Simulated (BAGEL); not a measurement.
# doublet [ClH5OSi2]+ at 3 levels

Aim: a comparison of 3 runs (UHF/STO-3G, ROHF/6-31G*, ROHF/def2-SVP) of doublet [ClH5OSi2]+. 

The results are computed with BAGEL 1.2.2.

**1. The molecule**

The species is [ClH5OSi2]+ (9 atoms), typed as a doublet with charge +1. As SMILES of the parent species, `O[SiH2][SiH2]Cl`. The coordinates come from a PBE0-D4/def2-TZVP relaxation. That shape belongs to the parent species and isn't relaxed for this state.

Bond lengths: O1–Si2 1.649 Å, Si2–Si3 2.349 Å, Si3–Cl4 2.078 Å, O1–H5 0.960 Å, Si2–H6 1.483 Å, Si2–H7 1.490 Å, Si3–H8 1.485 Å, Si3–H9 1.485 Å. Some angles: O1–Si2–Si3 108.5°, Si2–Si3–Cl4 104.0°, O1–Si2–H6 106.8°, O1–Si2–H7 112.2°, Si3–Si2–H6 112.3°, Si3–Si2–H7 108.1°, Si2–O1–H5 116.5°, Si2–Si3–H8 114.2°, Si2–Si3–H9 114.4°, Cl4–Si3–H8 107.0°.

**2. A single-point energy at UHF/STO-3G (density fitting with qzvpp-jkfit) (run 1)**

The input, job.json:

```json
{ "bagel" : [

{
  "title" : "molecule",
  "basis" : "sto-3g",
  "df_basis" : "qzvpp-jkfit",
  "angstrom" : true,
  "geometry" : [
    { "atom" : "O", "xyz" : [   -1.940600,    0.469000,   -0.094400 ] },
    { "atom" : "Si", "xyz" : [   -0.430800,    0.947000,    0.365300 ] },
    { "atom" : "Si", "xyz" : [    1.118900,   -0.645500,   -0.395400 ] },
    { "atom" : "Cl", "xyz" : [    0.206900,   -2.468800,    0.006900 ] },
    { "atom" : "H", "xyz" : [   -2.152000,   -0.459100,    0.028600 ] },
    { "atom" : "H", "xyz" : [   -0.204500,    2.284700,   -0.234700 ] },
    { "atom" : "H", "xyz" : [   -0.300400,    1.050600,    1.846400 ] },
    { "atom" : "H", "xyz" : [    1.369800,   -0.599200,   -1.858100 ] },
    { "atom" : "H", "xyz" : [    2.421200,   -0.625100,    0.318400 ] }
  ]
},
{ "title" : "uhf", "charge" : 1, "nopen" : 1 },
{ "title" : "print", "file" : "orbitals.molden", "orbitals" : true }

]}
```

Launch:

```console
$ BAGEL_NUM_THREADS=1 BAGEL job.json > job.out
```

Standard output:

```text
* using 1 threads per process

  ===============================================================
  ===============================================================

  *** Geometry ***

  { "atom" : "O", "xyz" : [     -3.667203,      0.886282,     -0.178390 ] },
  { "atom" : "Si", "xyz" : [     -0.814094,      1.789571,      0.690317 ] },
  { "atom" : "Si", "xyz" : [      2.114415,     -1.219818,     -0.747198 ] },
[... 5 lines of this table left out ...]
  { "atom" : "H", "xyz" : [      4.575405,     -1.181268,      0.601689 ] },

  Number of auxiliary basis functions:      551

  Since a DF basis is specified, we compute 2- and 3-index integrals:
    o Being stored without compression. Storage requirement is 0.006 GB

  Number of basis functions:       37
  Number of electrons      :       58

    * METHOD: MOLECULE                             0.23

  *** Open-shell HF ***

  === Nuclear Repulsion ===
   273.9063606204

      * DIIS with orbital gradients will be used.

  === UHF iteration (sto-3g) ===
      0      -1102.17073473          0.03006493           0.08
      1      -1102.29877730          0.01550606           0.08
      2      -1102.32158485          0.00667661           0.08
[... 63 lines of this table left out ...]
     66      -1102.36330272          0.00000001           0.07
    * SCF iteration converged.

    * S^2 (UHF) is 0.7595

    * Permanent dipole moment:
           (    1.361038,    -2.299917,    -0.199493) a.u.

    * METHOD: UHF                                  4.82

    * METHOD: PRINT                                0.00

  ===============================================================
```

It took 5.4 s on 1 thread of Intel Xeon Platinum 8488C (Sapphire Rapids), shared host; peak memory 0.08 GiB.

**3. The energy at ROHF/6-31G(d) (density fitting with qzvpp-jkfit, spherical functions) (run 2)**

The input, calc.json:

```json
{ "bagel" : [

{
  "title" : "molecule",
  "basis" : "6-31gs.json",
  "df_basis" : "qzvpp-jkfit",
  "angstrom" : true,
  "geometry" : [
    { "atom" : "O", "xyz" : [   -1.940600,    0.469000,   -0.094400 ] },
    { "atom" : "Si", "xyz" : [   -0.430800,    0.947000,    0.365300 ] },
    { "atom" : "Si", "xyz" : [    1.118900,   -0.645500,   -0.395400 ] },
    { "atom" : "Cl", "xyz" : [    0.206900,   -2.468800,    0.006900 ] },
    { "atom" : "H", "xyz" : [   -2.152000,   -0.459100,    0.028600 ] },
    { "atom" : "H", "xyz" : [   -0.204500,    2.284700,   -0.234700 ] },
    { "atom" : "H", "xyz" : [   -0.300400,    1.050600,    1.846400 ] },
    { "atom" : "H", "xyz" : [    1.369800,   -0.599200,   -1.858100 ] },
    { "atom" : "H", "xyz" : [    2.421200,   -0.625100,    0.318400 ] }
  ]
},
{ "title" : "rohf", "charge" : 1, "nopen" : 1 },
{ "title" : "print", "file" : "orbitals.molden", "orbitals" : true }

]}
```

The basis set 6-31G* is read from a file made from the Basis Set Exchange's data (not shown).

Launch:

```console
$ BAGEL_NUM_THREADS=1 BAGEL calc.json > calc.out
```

Standard output:

```text
* using 1 threads per process

  ===============================================================
  ===============================================================

  *** Geometry ***

  { "atom" : "O", "xyz" : [     -3.667203,      0.886282,     -0.178390 ] },
  { "atom" : "Si", "xyz" : [     -0.814094,      1.789571,      0.690317 ] },
  { "atom" : "Si", "xyz" : [      2.114415,     -1.219818,     -0.747198 ] },
[... 5 lines of this table left out ...]
  { "atom" : "H", "xyz" : [      4.575405,     -1.181268,      0.601689 ] },

  Number of auxiliary basis functions:      551

  Since a DF basis is specified, we compute 2- and 3-index integrals:
    o Being stored without compression. Storage requirement is 0.027 GB

  Number of basis functions:       78
  Number of electrons      :       58

    * METHOD: MOLECULE                             0.37

  *** Open-shell HF ***

  === Nuclear Repulsion ===
   273.9063606204

      * DIIS with orbital gradients will be used.

  === ROHF iteration (6-31gs.json) ===
      0      -1114.53742609          0.04075916           0.20
      1      -1114.67122418          0.03162206           0.22
      2      -1114.73036122          0.02315714           0.22
[... 17 lines of this table left out ...]
     20      -1114.79278460          0.00000001           0.17
    * SCF iteration converged.

    * S^2 (ROHF) is 0.7500

    * Permanent dipole moment:
           (   -0.994484,    -1.111068,    -0.121447) a.u.

    * METHOD: ROHF                                 4.10

    * METHOD: PRINT                                0.01

  ===============================================================
```

It took 4.8 s on 1 thread of Intel Xeon Platinum 8488C (Sapphire Rapids), shared host; peak memory 0.14 GiB.

**4. The energy at ROHF/def2-SVP (density fitting with qzvpp-jkfit) (run 3)**

The input, job.json:

```json
{ "bagel": [

{
  "title": "molecule",
  "basis": "svp",
  "df_basis": "qzvpp-jkfit",
  "angstrom": true,
  "geometry": [
    { "atom": "O", "xyz": [   -1.940600,    0.469000,   -0.094400 ] },
    { "atom": "Si", "xyz": [   -0.430800,    0.947000,    0.365300 ] },
    { "atom": "Si", "xyz": [    1.118900,   -0.645500,   -0.395400 ] },
    { "atom": "Cl", "xyz": [    0.206900,   -2.468800,    0.006900 ] },
    { "atom": "H", "xyz": [   -2.152000,   -0.459100,    0.028600 ] },
    { "atom": "H", "xyz": [   -0.204500,    2.284700,   -0.234700 ] },
    { "atom": "H", "xyz": [   -0.300400,    1.050600,    1.846400 ] },
    { "atom": "H", "xyz": [    1.369800,   -0.599200,   -1.858100 ] },
    { "atom": "H", "xyz": [    2.421200,   -0.625100,    0.318400 ] }
  ]
},
{
  "title": "rohf",
  "charge": 1,
  "nopen": 1
},
{
  "title": "print",
  "file": "orbitals.molden",
  "orbitals": true
}

]}
```

Launch:

```console
$ BAGEL_NUM_THREADS=1 BAGEL job.json > job.out
```

Standard output:

```text
* using 1 threads per process

  ===============================================================
  ===============================================================

  *** Geometry ***

  { "atom" : "O", "xyz" : [     -3.667203,      0.886282,     -0.178390 ] },
  { "atom" : "Si", "xyz" : [     -0.814094,      1.789571,      0.690317 ] },
  { "atom" : "Si", "xyz" : [      2.114415,     -1.219818,     -0.747198 ] },
[... 5 lines of this table left out ...]
  { "atom" : "H", "xyz" : [      4.575405,     -1.181268,      0.601689 ] },

  Number of auxiliary basis functions:      551

  Since a DF basis is specified, we compute 2- and 3-index integrals:
    o Being stored without compression. Storage requirement is 0.038 GB

  Number of basis functions:       93
  Number of electrons      :       58

    * METHOD: MOLECULE                             0.33

  *** Open-shell HF ***

  === Nuclear Repulsion ===
   273.9063606204

      * DIIS with orbital gradients will be used.

  === ROHF iteration (svp) ===
      0      -1114.23019681          0.03503234           0.28
      1      -1114.35355599          0.02695109           0.29
      2      -1114.40842206          0.01957387           0.26
[... 16 lines of this table left out ...]
     19      -1114.46658773          0.00000001           0.26
    * SCF iteration converged.

    * S^2 (ROHF) is 0.7500

    * Permanent dipole moment:
           (   -0.971535,    -1.015885,    -0.129170) a.u.

    * METHOD: ROHF                                 5.55

    * METHOD: PRINT                                0.01

  ===============================================================
```

Wall time 6.3 s (1 thread of Intel Xeon Platinum 8488C (Sapphire Rapids), shared host); peak memory 0.15 GiB.

**5. The series**

| run | level | energy (Eh) | ⟨S²⟩ | wall time |
| --- | --- | --- | --- | --- |
| 1 | UHF/STO-3G (density fitting with qzvpp-jkfit) | -1102.363303 | 0.759 | 5.4 s |
| 2 | ROHF/6-31G* (density fitting with qzvpp-jkfit, spherical functions) | -1114.792785 | 0.750 | 4.8 s |
| 3 | ROHF/def2-SVP (density fitting with qzvpp-jkfit) | -1114.466588 | 0.750 | 6.3 s |

**6. Outcome**

```
           quantity           value
run 3: total energy  -1114.46659 Eh
        run 3: ⟨S²⟩           0.750
```

All runs together took 17 s, the longest 6.3 s.
